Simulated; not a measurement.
# B: from a guess to a relaxed structure, part 4 of 4

Aim: relax a trial structure of B and see where it ends.

DFT PBE, scalar-relativistic, plane waves, PAW. Earlier steps stand in the parts before.

### Step 5. Variant: accuracy low, ecutwfc left out

Input file input.yaml:

```yaml
crystal:
  lattice:
    - [-2.2967447438, 2.4492672973, 3.7323868488]
    - [2.2967447438, -2.4492672973, 3.7323868488]
    - [2.2967447438, 2.4492672973, -3.7323868488]
  atoms:
    - { symbol: B, position: [0.8094960663, 0.9937879322, 0.1842918659] }
    - { symbol: B, position: [0.1905039337, 0.3747957996, 0.1842918659] }
    - { symbol: B, position: [0.8094960663, 0.6252042004, 0.8157081341] }
    - { symbol: B, position: [0.1905039337, 0.0062120678, 0.8157081341] }
    - { symbol: B, position: [0.1789411021, 0.6859949395, 0.8649360416] }
    - { symbol: B, position: [0.8210588979, 0.6859949395, 0.5070538374] }
    - { symbol: B, position: [0.8210588979, 0.3140050605, 0.1350639584] }
    - { symbol: B, position: [0.1789411021, 0.3140050605, 0.4929461626] }
    - { symbol: B, position: [0.4308787395, 0.1203617832, 0.3105169563] }
    - { symbol: B, position: [0.5691212605, 0.8796382168, 0.6894830437] }
    - { symbol: B, position: [0.8098448268, 0.1203617832, 0.6894830437] }
    - { symbol: B, position: [0.1901551732, 0.8796382168, 0.3105169563] }
kpoints:
  mp_grid: { grid: [12, 12, 12] }
hamiltonian:
  xc: pbe
scf:
  occupations: { method: gaussian, width: 0.1 }
output:
  forces: true
  eigenvalues: true
  stress: true
accuracy: low
```

On the command line:

```console
$ dft run input.yaml --threads 1 --pin off --max-ram 2560MiB --backend cpu --events-out ev --progress --plain --runs-dir out
```

Standard output (excerpt; [...] marks lines left out):

```text
Warning: RAYON_NUM_THREADS=1 ignored (pool sized by the plan → 1); use --threads N
[...]
Pseudopotentials: kind: paw
Pseudopotential: B, paw, valence charge 3, recommended cutoff 420 eV (normal), B.paw
Functional definition: PBE
[...]
Crystal: 12 atoms, lattice volume = 83.984 Å³
Basis set: ecut = 420 eV, 1663 PW (Γ), exchange–correlation on 72×72×72 points (8 copies of the dense FFT grid, shifted against one another)
[...]
  atom   5  B      0.00154174    -0.00091901     0.00000000
  atom   6  B      0.00154174     0.00091901    -0.00000000
  atom   7  B     -0.00154174     0.00091901     0.00000000
  atom   8  B     -0.00154174    -0.00091901     0.00000000
[...]
--- Stress (GPa, compression-positive) ---
        0.011369       0.000000       0.000000
        0.000000       0.016482       0.000000
        0.000000       0.000000      -0.000587
  P = ⅓ Tr σ = 0.0091 GPa (0.091 kbar)
--- Band table (eV; the first three rows and the last of 280) ---
[...]
```

Run time: 32 s. Hardware: 1 thread of Arm Neoverse V2, shared host; peak memory 0.71 GiB.

```tsv
run	ending	energy change	pressure (GPa)	gap (eV)	force (eV/Å)	cycles	time
step 4	converged	0	0.0	0.00	0.00	-	4.6 min
variant	converged	0.0 meV/atom	0.0	0.00	0.00	6	32 s
```

The changed keys (accuracy and ecutwfc) make no visible difference here (energy 0.0 meV/atom).

### Step 6. Results

This closing draws on all 4 parts. Changes of volume or cell count from the first structure of part 1.

| quantity | value |
| --- | --- |
| symmetry at the end (tolerance 0.05 Å) | space group Immm (No. 71) |
| conventional cell | a = 4.593 Å, b = 4.899 Å, c = 7.465 Å, α = 90.00°, β = 90.00°, γ = 90.00° |
| volume | 7.00 Å³/atom |
| energy over the standard state | +0.47 eV/atom |
| gap on the mesh | none (metal) |

The space group Immm (No. 71) is kept, and the volume per atom grows by 3.2 % from the first guess. It lies above the element's standard state, so it is metastable at best. No finished test with a distortion of lower symmetry is shown, so the end may be a saddle point.
